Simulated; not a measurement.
# W: a trial structure relaxed

Aim: relax W from this start, trigonal selenium type (P3_121, No. 152), and see where it ends.

Program: an electronic-structure code. Level of theory: DFT PBE, scalar-relativistic, plane waves, PAW. These are calculated values, not measurements.

**1. Starting point**

It takes space group P3_121 (No. 152, trigonal). The conventional cell has a = 3.675 Å, b = 3.675 Å, c = 4.169 Å, α = 90.00°, β = 90.00°, γ = 120.00°. W (site symmetry 2) has 2 W at 2.00 Å as nearest neighbours.

Structure file:

```
W
1.0
     3.67472    0.00000    0.00000
    -1.83736    3.18240    0.00000
     0.00000    0.00000    4.16909
W
3
Direct
  0.22540 0.00000 0.33333
  0.00000 0.22540 0.66667
  0.77460 0.77460 0.00000
```

This is candidate A: trigonal selenium type (P3_121, No. 152).

**2. Quick check of gap, pressure and forces (candidate A)**

input.yaml reads:

```yaml
crystal:
  lattice:
    - [3.6747199417, 0.0, 0.0]
    - [-1.8373599709, 3.1824008214, 0.0]
    - [0.0, 0.0, 4.1690927847]
  atoms:
    - { symbol: W, position: [0.2254, 0.0, 0.3333333333] }
    - { symbol: W, position: [0.0, 0.2254, 0.6666666667] }
    - { symbol: W, position: [0.7746, 0.7746, 0.0] }
basis:
  ecutwfc: 420
kpoints:
  mp_grid: { grid: [6, 6, 4] }
hamiltonian:
  xc: pbe
scf:
  occupations: { method: gaussian, width: 0.1 }
  lower_state_search: "off"
output:
  forces: true
  stress: true
  eigenvalues: true
```

Standard output, cut to the lines that bear on the results:

```text
Warning: RAYON_NUM_THREADS=1 ignored (pool sized by the plan → 1); use --threads N
[...]
Pseudopotentials: kind: paw
Pseudopotential: W, paw, valence charge 14, recommended cutoff 420 eV (normal), W.paw
Functional definition: PBE
[...]
Crystal: 3 atoms, lattice volume = 48.755 Å³
Basis set: ecut = 420 eV, 949 PW (Γ), exchange–correlation on 50×50×60 points (8 copies of the dense FFT grid, shifted against one another)
Bands: 26, of which v1, the nominal top of the filled ones, is band 21 counted from 1 (20 counted from 0)
Symmetry: 6 space group operations
Space group: P3121 (ITA 152), of the structure as read, at distance tolerance 3.7e-5 Å
k-points: 24 of 144 (time reversal used)
[...]
SCF iter   1: F=—  HF=-31140.331782 eV  |F-HF|=—  |Δ(HF+E_count)|=         —  Δρ=1.86e-2  dr2=7.96e-2  ethr=1.77e-3  ⟨swp⟩=5.1  Hψ=2580  notcnv=0
[...]
SCF iter   6: F=-31140.321767 eV  HF=-31140.321767 eV  |F-HF|=7.89e-9  |Δ(HF+E_count)|=   8.28e-8  Δρ=8.18e-6  dr2=1.94e-8  ethr=2.38e-10  ⟨swp⟩=7.7  Hψ=2677  notcnv=0
[...]
SCF converged after 6 iterations
Free energy (F): -31140.321767 eV
[...]
E sigma→0 (E₀):  -31140.315199 eV
Entropy (-TS):   -0.013137 eV (-4.379 meV/atom)
Fermi energy:    21.802966 eV
[...]
--- Forces (eV/Å), atoms counted from 1 ---
  atom   1  W     18.67463352     0.00000000     0.00000000
  atom   2  W     -9.33731676    16.17270703    -0.00000000
  atom   3  W     -9.33731676   -16.17270703     0.00000000
[...]
--- Stress (GPa, compression-positive) ---
       84.269077      -0.000000      -0.000000
        0.000000      84.269077      -0.000000
        0.000000      -0.000000     148.534655
  P = ⅓ Tr σ = 105.6909 GPa (1056.909 kbar)
--- Band table (eV; the first three rows and the last of 24) ---
  k-point 0: bands = ["-52.9065", "-51.5909", "-51.5909", "-19.4725", "-19.4725", "-18.3375", "-16.4238", "-16.4238", "-16.0629", "-14.4428", "-14.4428", "-13.8775", "13.0208", "15.6534", "15.6534", "16.6446", "17.2149", "17.2149", "19.6602", "21.0204", "21.0204", "23.5520", "23.5606", [...]
[...]
```

Wall time 0.89 s (1 thread of an x86-64 CPU, shared host); peak memory 0.35 GiB.

From the probe: pressure 105.7 GPa, largest force 18.67 eV/Å, gap on this mesh none (metal). With stress or forces this large, a rough relaxation on a coarse mesh goes ahead of the careful one.

**3. Coarse relaxation (candidate A)**

Edit input.yaml of step 2 so:

```diff
@@ -22 +22,6 @@
   eigenvalues: true
+relax:
+  adjacent_minimum: "off"
+  f_tol: 0.04
+  max_steps: 70
+  cell: { stress_tol: 0.4 }
```

Standard output:

```text
Warning: RAYON_NUM_THREADS=1 ignored (pool sized by the plan → 1); use --threads N
Engine: dft, x86_64-unknown-linux-gnu
[... 3 set-up lines as earlier in the session ...]
  parameter kappa = 0.804
  parameter beta = 0.06672455060314922
  exchange = pbe_x(kappa = kappa, mu = beta*pi^2/3)
  correlation = pbe_c(beta = beta)
Crystal: 3 atoms, lattice volume = 48.755 Å³
Basis set: ecut = 420 eV, 949 PW (Γ), exchange–correlation on 50×50×60 points (8 copies of the dense FFT grid, shifted against one another)
Bands: 26, of which v1, the nominal top of the filled ones, is band 21 counted from 1 (20 counted from 0)
[... 2 set-up lines as earlier in the session ...]
k-points: 24 of 144 (time reversal used)
Non-local potential: W, projectors of the file, l = 0: 3, l = 1: 2, l = 2: 2, l = 3: 1
PAW form: soft (Blöchl's): semilocal exchange-correlation on the pseudo side does not see the compensation charge
PAW one-centre angular grid: W, 590 points (default); XC on 64 Gauss nodes
Initial density: superposition of atomic densities (neutral atoms: chi_scale 0, normalization atom), corrected by the library's trained network
Initial wavefunctions: pseudopotential atomic-orbital guess
Functional: x = pbe(κ = 0.804, μ = 0.2195149727645171), c = pbe(β = 0.06672455060314922)
SCF iter   1: F=—  HF=-31140.331782 eV  |F-HF|=—  |Δ(HF+E_count)|=         —  Δρ=1.86e-2  dr2=7.96e-2  ethr=1.77e-3  ⟨swp⟩=5.1  Hψ=2580  notcnv=0
preconditioner: auto → Kerker (q_TF=auto, 2.661 Å⁻¹)  [metal: Δε(μ)=0.054 eV  Ē_g=5.765 eV  σ=0.100 eV  W_gap=0.30  n_scr=20 (ndim 8)  ℏωp=22.6 eV  f_vac=0.000  D(μ)=2.53/eV (n_scr^D=22)]
SCF iter   2: F=—  HF=-31140.323365 eV  |F-HF|=—  |Δ(HF+E_count)|=   8.42e-3  Δρ=1.02e-2  dr2=2.39e-2  ethr=1.89e-4  ⟨swp⟩=1.0  Hψ=816  notcnv=0
SCF iter   3: F=—  HF=-31140.321768 eV  |F-HF|=—  |Δ(HF+E_count)|=   1.60e-3  Δρ=1.12e-3  dr2=4.78e-4  ethr=5.70e-5  ⟨swp⟩=2.6  Hψ=1017  notcnv=0  defer=1
SCF iter   4: F=—  HF=-31140.321779 eV  |F-HF|=—  |Δ(HF+E_count)|=   1.11e-5  Δρ=1.89e-4  dr2=1.43e-5  ethr=1.14e-6  ⟨swp⟩=2.4  Hψ=920  notcnv=0  defer=1
SCF iter   5: F=—  HF=-31140.321767 eV  |F-HF|=—  |Δ(HF+E_count)|=   1.23e-5  Δρ=3.77e-5  dr2=5.04e-7  ethr=3.41e-8  ⟨swp⟩=2.3  Hψ=896  notcnv=0  defer=1
SCF iter   6: F=-31140.321767 eV  HF=-31140.321767 eV  |F-HF|=7.93e-9  |Δ(HF+E_count)|=   8.27e-8  Δρ=8.18e-6  dr2=1.94e-8  ethr=2.38e-10  ⟨swp⟩=7.7  Hψ=2674  notcnv=0
SCF 1 converged in 6 iterations: F = -31140.321767 eV  dr2 = 1.94e-8
relax step   1: F+E_penalty+E_count = -31140.32176697 eV  Δ(F+E_penalty+E_count) = +0.000e0 eV  max|allowed force component| = 1.867e1 eV/Å  Δτ_max = 0.0000 Å  P = +105.691 GPa  Ω = 48.755 Å³  (6 SCF iters, dr2 threshold 1.00e-7 eV, accepted)
Crystal: 3 atoms, lattice volume = 53.023 Å³
Basis set: ecut = 420 eV, 1035 PW (Γ), exchange–correlation on 50×50×60 points (8 copies of the dense FFT grid, shifted against one another)
Initial density: handed on by an earlier stage of this run
Initial wavefunctions: those handed on with the density
SCF iter   1: F=—  HF=-31149.102467 eV  |F-HF|=—  |Δ(HF+E_count)|=         —  Δρ=4.47e-2  dr2=1.36e0  ethr=3.10e-3  ⟨swp⟩=7.1  Hψ=3174  notcnv=0
preconditioner: auto → Kerker (q_TF=auto, 2.624 Å⁻¹)  [metal: Δε(μ)=0.007 eV  Ē_g=4.857 eV  σ=0.100 eV  W_gap=0.04  n_scr=20 (ndim 8)  ℏωp=21.6 eV  f_vac=0.000  D(μ)=4.39/eV (n_scr^D=58)]
SCF iter   2: F=—  HF=-31148.844506 eV  |F-HF|=—  |Δ(HF+E_count)|=   2.58e-1  Δρ=2.56e-2  dr2=4.53e-1  ethr=3.10e-3  ⟨swp⟩=2.0  Hψ=915  notcnv=0  defer=14
SCF iter   3: F=—  HF=-31148.714285 eV  |F-HF|=—  |Δ(HF+E_count)|=   1.30e-1  Δρ=2.86e-3  dr2=3.84e-3  ethr=1.08e-3  ⟨swp⟩=2.0  Hψ=935  notcnv=0  defer=14
SCF iter   4: F=—  HF=-31148.714071 eV  |F-HF|=—  |Δ(HF+E_count)|=   2.13e-4  Δρ=6.05e-4  dr2=2.02e-4  ethr=9.14e-6  ⟨swp⟩=2.9  Hψ=1184  notcnv=0  defer=14
SCF iter   5: F=—  HF=-31148.714019 eV  |F-HF|=—  |Δ(HF+E_count)|=   5.26e-5  Δρ=1.38e-4  dr2=8.60e-6  ethr=4.82e-7  ⟨swp⟩=2.0  Hψ=830  notcnv=0  defer=14
SCF iter   6: F=-31148.714019 eV  HF=-31148.714019 eV  |F-HF|=5.51e-8  |Δ(HF+E_count)|=   2.10e-7  Δρ=2.50e-5  dr2=2.07e-7  ethr=7.14e-10  ⟨swp⟩=6.5  Hψ=3120  notcnv=0
SCF 2 converged in 6 iterations: F = -31148.714019 eV  dr2 = 2.07e-7
relax step   2: F+E_penalty+E_count = -31148.71401890 eV  Δ(F+E_penalty+E_count) = -8.392e0 eV  max|allowed force component| = 5.497e0 eV/Å  Δτ_max = 0.1951 Å  P = +21.983 GPa  Ω = 53.023 Å³  energy of the carried Pulay correction = -2.421e-3 eV  (6 SCF iters, dr2 threshold 3.00e-7 eV, accepted)
Crystal: 3 atoms, lattice volume = 53.594 Å³
Basis set: ecut = 420 eV, 1057 PW (Γ), exchange–correlation on 50×50×60 points (8 copies of the dense FFT grid, shifted against one another)
iter 1 solved again at ethr=8.52e-4 eV; its pass at ethr=3.10e-3 eV (dr2=3.58e-1 eV) is discarded
SCF iter   1: F=—  HF=-31150.379841 eV  |F-HF|=—  |Δ(HF+E_count)|=         —  Δρ=2.77e-2  dr2=3.59e-1  ethr=8.52e-4  ⟨swp⟩=1.0  Hψ=3961  notcnv=0
preconditioner: auto → Resta (q_TF=auto, 2.620 Å⁻¹)  ε∞=21.4  [insulator: Δε(μ)=0.100 eV  Ē_g=4.765 eV  σ=0.100 eV  W_gap=0.50  n_scr=20 (ndim 8)  ℏωp=21.5 eV  f_vac=0.000  D(μ)=2.64/eV (n_scr^D=20)  ε∞_Penn≈21.4]
SCF iter   2: F=—  HF=-31150.308258 eV  |F-HF|=—  |Δ(HF+E_count)|=   7.16e-2  Δρ=1.52e-2  dr2=1.08e-1  ethr=8.52e-4  ⟨swp⟩=2.0  Hψ=736  notcnv=0
preconditioner: auto → Kerker (q_TF=auto, 2.620 Å⁻¹)  [metal: Δε(μ)=0.088 eV  Ē_g=4.753 eV  σ=0.100 eV  W_gap=0.45  n_scr=20 (ndim 8)  ℏωp=21.5 eV  f_vac=0.000  D(μ)=2.59/eV (n_scr^D=20)]
SCF iter   3: F=—  HF=-31150.280522 eV  |F-HF|=—  |Δ(HF+E_count)|=   2.77e-2  Δρ=1.43e-3  dr2=6.35e-4  ethr=2.57e-4  ⟨swp⟩=2.0  Hψ=950  notcnv=0
SCF iter   4: F=—  HF=-31150.280599 eV  |F-HF|=—  |Δ(HF+E_count)|=   7.69e-5  Δρ=2.15e-4  dr2=2.00e-5  ethr=1.51e-6  ⟨swp⟩=2.6  Hψ=1182  notcnv=0
SCF iter   5: F=—  HF=-31150.280597 eV  |F-HF|=—  |Δ(HF+E_count)|=   1.45e-6  Δρ=4.61e-5  dr2=9.68e-7  ethr=4.77e-8  ⟨swp⟩=2.1  Hψ=852  notcnv=0
SCF iter   6: F=-31150.280597 eV  HF=-31150.280597 eV  |F-HF|=1.50e-9  |Δ(HF+E_count)|=   6.03e-8  Δρ=1.02e-5  dr2=4.39e-8  ethr=7.14e-10  ⟨swp⟩=5.5  Hψ=2537  notcnv=0
SCF 3 converged in 6 iterations: F = -31150.280597 eV  dr2 = 4.39e-8
relax step   3: F+E_penalty+E_count = -31150.28059743 eV  Δ(F+E_penalty+E_count) = -1.567e0 eV  max|allowed force component| = 1.708e0 eV/Å  Δτ_max = 0.1105 Å  P = +6.290 GPa  Ω = 53.594 Å³  energy of the carried Pulay correction = -2.729e-3 eV  (6 SCF iters, dr2 threshold 3.00e-7 eV, accepted)
[... from here on, the SCF cycles and remarks between the steps are left out ...]
relax step   4: F+E_penalty+E_count = -31150.97347592 eV  Δ(F+E_penalty+E_count) = -6.929e-1 eV  max|allowed force component| = 4.678e-1 eV/Å  Δτ_max = 0.0599 Å  P = +0.160 GPa  Ω = 53.556 Å³  energy of the carried Pulay correction = -2.709e-3 eV  (6 SCF iters, dr2 threshold 3.00e-7 eV, accepted)
relax step   5: F+E_penalty+E_count = -31151.64768363 eV  Δ(F+E_penalty+E_count) = -6.742e-1 eV  max|allowed force component| = 2.494e-1 eV/Å  Δτ_max = 0.0424 Å  P = -2.622 GPa  Ω = 53.049 Å³  energy of the carried Pulay correction = -2.435e-3 eV  (6 SCF iters, dr2 threshold 3.00e-7 eV, accepted)
relax step   6: F+E_penalty+E_count = -31152.29894382 eV  Δ(F+E_penalty+E_count) = -6.513e-1 eV  max|allowed force component| = 9.096e-1 eV/Å  Δτ_max = 0.0250 Å  P = -3.041 GPa  Ω = 52.135 Å³  energy of the carried Pulay correction = -1.934e-3 eV  (6 SCF iters, dr2 threshold 3.00e-7 eV, accepted)
relax step   7: F+E_penalty+E_count = -31153.01729574 eV  Δ(F+E_penalty+E_count) = -7.184e-1 eV  max|allowed force component| = 1.259e0 eV/Å  Δτ_max = 0.0163 Å  P = -2.714 GPa  Ω = 50.914 Å³  energy of the carried Pulay correction = -1.250e-3 eV  (6 SCF iters, dr2 threshold 3.00e-7 eV, accepted)
relax step   8: F+E_penalty+E_count = -31153.69029910 eV  Δ(F+E_penalty+E_count) = -6.730e-1 eV  max|allowed force component| = 9.815e-1 eV/Å  Δτ_max = 0.0131 Å  P = +0.862 GPa  Ω = 49.229 Å³  energy of the carried Pulay correction = -2.793e-4 eV  (5 SCF iters, dr2 threshold 3.00e-7 eV, accepted)
relax step   9: F+E_penalty+E_count = -31154.17809991 eV  Δ(F+E_penalty+E_count) = -4.878e-1 eV  max|allowed force component| = 5.263e-2 eV/Å  Δτ_max = 0.0376 Å  P = +3.029 GPa  Ω = 48.019 Å³  energy of the carried Pulay correction = +4.393e-4 eV  (6 SCF iters, dr2 threshold 3.00e-7 eV, accepted)
relax step  10: F+E_penalty+E_count = -31154.23018919 eV  Δ(F+E_penalty+E_count) = -5.209e-2 eV  max|allowed force component| = 2.823e-3 eV/Å  Δτ_max = 0.0016 Å  P = -3.429 GPa  Ω = 48.558 Å³  energy of the carried Pulay correction = +1.170e-4 eV  (6 SCF iters, dr2 threshold 3.00e-7 eV, accepted)
relax step  11: F+E_penalty+E_count = -31154.28662224 eV  Δ(F+E_penalty+E_count) = -5.643e-2 eV  max|allowed force component| = 3.691e-3 eV/Å  Δτ_max = 0.0000 Å  P = +0.024 GPa  Ω = 48.184 Å³  energy of the carried Pulay correction = +3.401e-4 eV  (6 SCF iters, dr2 threshold 3.00e-7 eV, accepted)
relax step  12: F+E_penalty+E_count = -31154.28707491 eV  Δ(F+E_penalty+E_count) = -4.527e-4 eV  max|allowed force component| = 3.867e-3 eV/Å  Δτ_max = 0.0000 Å  P = +0.414 GPa  Ω = 48.116 Å³  energy of the carried Pulay correction = +3.811e-4 eV  (6 SCF iters, dr2 threshold 3.00e-7 eV, accepted)
relax step  13: F+E_penalty+E_count = -31154.28710863 eV  Δ(F+E_penalty+E_count) = -3.372e-5 eV  max|allowed force component| = 1.145e-3 eV/Å  Δτ_max = 0.0002 Å  P = -0.136 GPa  Ω = 48.194 Å³  energy of the carried Pulay correction = +3.341e-4 eV  (6 SCF iters, dr2 threshold 3.00e-7 eV, accepted)
relax step  14: F+E_penalty+E_count = -31154.35425947 eV  Δ(F+E_penalty+E_count) = -6.715e-2 eV  max|allowed force component| = 1.141e-3 eV/Å  Δτ_max = 0.0000 Å  P = +2.077 GPa  Ω = 48.194 Å³  stress off target by 3.21e0 GPa  SCF on the basis re-selected at this cell (its energy is not comparable with the rows above)  (6 SCF iters)
relax step  15: F+E_penalty+E_count = -31154.35989757 eV  Δ(F+E_penalty+E_count) = -5.638e-3 eV  max|allowed force component| = 3.869e-5 eV/Å  Δτ_max = 0.0000 Å  P = +0.246 GPa  Ω = 48.479 Å³  energy of the carried Pulay correction = -1.299e-4 eV  (6 SCF iters, dr2 threshold 3.00e-7 eV, accepted)
relax step  16: F+E_penalty+E_count = -31154.36013351 eV  Δ(F+E_penalty+E_count) = -2.359e-4 eV  max|allowed force component| = 3.229e-4 eV/Å  Δτ_max = 0.0000 Å  P = +0.020 GPa  Ω = 48.514 Å³  energy of the carried Pulay correction = -1.455e-4 eV  (6 SCF iters, dr2 threshold 3.00e-7 eV, accepted)
iter 1 solved again at ethr=7.82e-9 eV; its pass at ethr=3.10e-3 eV (dr2=3.29e-6 eV) is discarded
SCF iter   1: F=—  HF=-31154.360294 eV  |F-HF|=—  |Δ(HF+E_count)|=         —  Δρ=2.72e-5  dr2=4.84e-8  ethr=7.82e-9  ⟨swp⟩=3.9  Hψ=4389  notcnv=0
preconditioner: auto → none  [metal: Δε(μ)=0.100 eV  Ē_g=5.294 eV  σ=0.100 eV  W_gap=0.45  n_scr=8 (ndim 8)  ℏωp=22.6 eV  f_vac=0.000  D(μ)=1.91/eV (n_scr^D=8)]
SCF iter   2: F=—  HF=-31154.360279 eV  |F-HF|=—  |Δ(HF+E_count)|=   1.46e-5  Δρ=1.33e-5  dr2=1.07e-8  ethr=1.15e-10  ⟨swp⟩=2.5  Hψ=1044  notcnv=0
iter 3 did not close the SCF: its close was put off for the readings that it lacked (scf_convergence_deferred on its scf_iter line)
SCF iter   3: F=-31154.360279 eV  HF=-31154.360279 eV  |F-HF|=3.64e-11  |Δ(HF+E_count)|=   8.08e-9  Δρ=9.48e-7  dr2=2.06e-10  ethr=2.54e-11  ⟨swp⟩=2.9  Hψ=1161  notcnv=0
iter 4 did not close the SCF: its close was put off for the readings that it lacked (scf_convergence_deferred on its scf_iter line)
SCF iter   4: F=-31154.360279 eV  HF=-31154.360279 eV  |F-HF|=1.46e-11  |Δ(HF+E_count)|=  7.28e-12  Δρ=2.74e-7  dr2=9.87e-12  ethr=1.00e-12  ⟨swp⟩=2.7  Hψ=1032  notcnv=0
iter 5 did not close the SCF: its close was put off for the readings that it lacked (scf_convergence_deferred on its scf_iter line)
SCF iter   5: F=-31154.360279 eV  HF=-31154.360279 eV  |F-HF|=0.00e0  |Δ(HF+E_count)|=  1.82e-11  Δρ=3.74e-8  dr2=1.43e-12  ethr=1.00e-12  ⟨swp⟩=1.0  Hψ=624  notcnv=0
iter 6 did not close the SCF: its close was put off for the readings that it lacked (scf_convergence_deferred on its scf_iter line)
SCF iter   6: F=-31154.360279 eV  HF=-31154.360279 eV  |F-HF|=7.28e-12  |Δ(HF+E_count)|=  7.28e-12  Δρ=1.18e-8  dr2=1.47e-13  ethr=1.00e-12  ⟨swp⟩=1.0  Hψ=624  notcnv=0
SCF iter   7: F=-31154.360279 eV  HF=-31154.360279 eV  |F-HF|=1.46e-11  |Δ(HF+E_count)|=  1.09e-11  Δρ=2.84e-9  dr2=2.04e-15  ethr=1.00e-12  ⟨swp⟩=1.0  Hψ=1344  notcnv=0
SCF 17 converged in 7 iterations: F = -31154.360279 eV  dr2 = 2.04e-15
relax step  17: F+E_penalty+E_count = -31154.36027920 eV  Δ(F+E_penalty+E_count) = -1.457e-4 eV  max|allowed force component| = 3.262e-4 eV/Å  Δτ_max = 0.0000 Å  P = +0.020 GPa  Ω = 48.514 Å³  stress off target by 8.38e-2 GPa  SCF on the basis re-selected at this cell (its energy is not comparable with the rows above)  (7 SCF iters)
basis re-selected at this cell: Δ(F+E_penalty+E_count) = -1.457e-4 eV, ΔP = -0.000 GPa vs the last step (what re-selecting the basis moved, of the pressure what is left beyond the Pulay correction that the steps carried, after the strain that the cell walked since its last selection, with what the two solves' SCF thresholds leave and, on support functions, any second-order correction that the steps lacked; it is no measure of the basis error at this ecutwfc). This SCF's stress stands 8.38e-2 GPa from its target on what of the cell is left free (relax.cell.stress_tol is 4.00e-1 GPa) and its largest allowed force component is 3.26e-4 eV/Å (relax.f_tol is 4.00e-2 eV/Å): within both
SCF converged after 7 iterations
Free energy (F): -31154.360279 eV
Harris-Foulkes:  -31154.360279 eV  (|F-HF|=1.46e-11)
Internal energy: -31154.350746 eV  (E = F + TS)
E sigma→0 (E₀):  -31154.355512 eV
Entropy (-TS):   -0.009533 eV (-3.178 meV/atom)
Fermi energy:    21.987329 eV
--- Per-component energies (eV) ---
  E_band       = -264.897721
  E_kinetic    = 1348.255486
  E_local      = -1837.339975  (includes V_loc(G=0)·N_el)
  E_nonlocal   = 0.645714
  E_hartree    = 656.939329
  E_xc         = -800.403240
  E_vxc        = -715.803758  (∫ρ·V_xc dr)
  E_paw        = -25687.114710  (= ΣΔE_a)
  E_vpaw       = -374.533669  (= ΣTr[D̂ρ^β])
  E_aug_tail   = -0.000176  (compensation charges beyond the density's cutoff)
  E_ewald      = -4835.333174
  E_smearing   = -0.009533  (= −TS)
  E_closure    = 0.000000  (closes the sum)
  Σ components = -31154.360279   (vs F -31154.360279, Δ=0.00e0)
--- Forces (eV/Å), atoms counted from 1 ---
  atom   1  W     -0.00032618    -0.00000000    -0.00000000
  atom   2  W      0.00016309    -0.00028248     0.00000000
  atom   3  W      0.00016309     0.00028248    -0.00000000
  max |Σ_I F_I| component: 5.42e-20 eV/Å
--- Stress (GPa, compression-positive) ---
       -0.012259      -0.000000       0.000000
       -0.000000      -0.012259       0.000000
       -0.000000       0.000000       0.083798
  P = ⅓ Tr σ = 0.0198 GPa (0.198 kbar)
--- Band table (eV; the first three rows and the last of 24) ---
  k-point 0: bands = ["-52.0239", "-51.8778", "-51.8778", "-16.4969", "-16.4968", "-16.4968", "-16.4968", "-15.8573", "-15.8573", "-15.6897", "-15.6322", "-15.6322", "12.5976", "17.9219", "17.9219", "19.4973", "19.4973", "19.4973", "19.4973", "20.7806", "20.7806", "21.1436", "24.3289", "24.3289", "24.7381", "24.7381"]
  k-point 1: bands = ["-51.9840", "-51.8918", "-51.8358", "-16.5447", "-16.5447", "-16.2618", "-16.2618", "-16.2614", "-16.1426", "-16.1135", "-15.7028", "-15.7028", "14.3276", "17.6040", "17.6040", "19.1087", "19.2426", "19.2426", "19.9088", "19.9088", "21.1516", "23.2449", "24.1821", "24.1821", "25.3161", "25.3161"]
  k-point 2: bands = ["-51.9179", "-51.9179", "-51.8074", "-16.5614", "-16.5614", "-16.5251", "-16.5251", "-16.4553", "-15.9333", "-15.9332", "-15.9332", "-15.9332", "16.4347", "16.4347", "17.8421", "17.8421", "18.8455", "18.8455", "18.8455", "18.8455", "24.9325", "24.9326", "24.9326", "24.9326", "26.8265", "27.2745"]
  k-point 23: bands = ["-51.8812", "-51.8812", "-51.8812", "-16.7616", "-16.7616", "-16.7616", "-16.1459", "-16.1459", "-16.1459", "-15.8739", "-15.8739", "-15.8739", "16.9698", "16.9698", "16.9698", "19.8578", "19.8578", "19.8579", "20.0075", "20.0075", "20.0075", "22.4635", "22.4637", "22.4637", "27.7070", "27.7070"]
--- Relaxed structure (15 steps of the walk, 15 accepted, 2 SCFs on fresh bases) ---
  F+E_penalty+E_count = -31154.36027920 eV   max|allowed force component| = 3.262e-4 eV/Å   (the final SCF, on the basis selected at the relaxed cell)
  cell:  # Å, volume = 48.5142 Å³
    - [4.475600224766094, 3.5158948494773125e-11, -4.6186922385349975e-33]
    - [-2.2378001124134954, 3.8759834918132006, 2.6205658334103823e-17]
    - [-2.6969857321233857e-28, 3.433062873349354e-17, 2.7966330739438585]
  atoms:
    - { symbol: W, position: [0.3333365283696947, 8.95331870735236e-19, 0.33333333333333326] }
    - { symbol: W, position: [-2.952423026383755e-18, 0.3333365283696946, 0.6666666666666665] }
    - { symbol: W, position: [0.6666634716303051, 0.666663471630305, 6.098186939089169e-18] }
```

It took 18 s on 1 thread of an x86-64 CPU, shared host; peak memory 0.37 GiB.

Relaxation path:

```
step  E - E(step 1) (eV/cell)  largest force component (eV/Å)  pressure (GPa)  volume (Å³)
   1                   0.0000                         18.6746          105.69        48.76
   2                  -8.3923                          5.4966           21.98        53.02
   3                  -9.9588                          1.7084            6.29        53.59
   4                 -10.6517                          0.4678            0.16        53.56
   5                 -11.3259                          0.2494           -2.62        53.05
   6                 -11.9772                          0.9096           -3.04        52.14
   7                 -12.6955                          1.2590           -2.71        50.91
   8                 -13.3685                          0.9815            0.86        49.23
   9                 -13.8563                          0.0526            3.03        48.02
  10                 -13.9084                          0.0028           -3.43        48.56
  11                 -13.9649                          0.0037            0.02        48.18
  12                 -13.9653                          0.0039            0.41        48.12
  13                 -13.9653                          0.0011           -0.14        48.19
  14                 -14.0325                          0.0011            2.08        48.19
  15                 -14.0381                          0.0000            0.25        48.48
  16                 -14.0384                          0.0003            0.02        48.51
  17                 -14.0385                          0.0003            0.02        48.51
```

Step 1 is the start. Steps 14, 17 each repeat the geometry before them on a plane-wave basis chosen anew, so the energy can jump there without any move.

|  | before | after | change |
| --- | --- | --- | --- |
| a (Å) | 3.675 | 4.476 | +21.8 % |
| b (Å) | 3.675 | 4.476 | +21.8 % |
| c (Å) | 4.169 | 2.797 | -32.9 % |
| volume (Å³/atom) | 16.25 | 16.17 | -0.5 % |
| shortest distance (Å) | 1.997 | 2.747 | +37.5 % |
| space group (0.01 Å) | P3_121 | R-3m | changed |

[end of part 1 of 2]
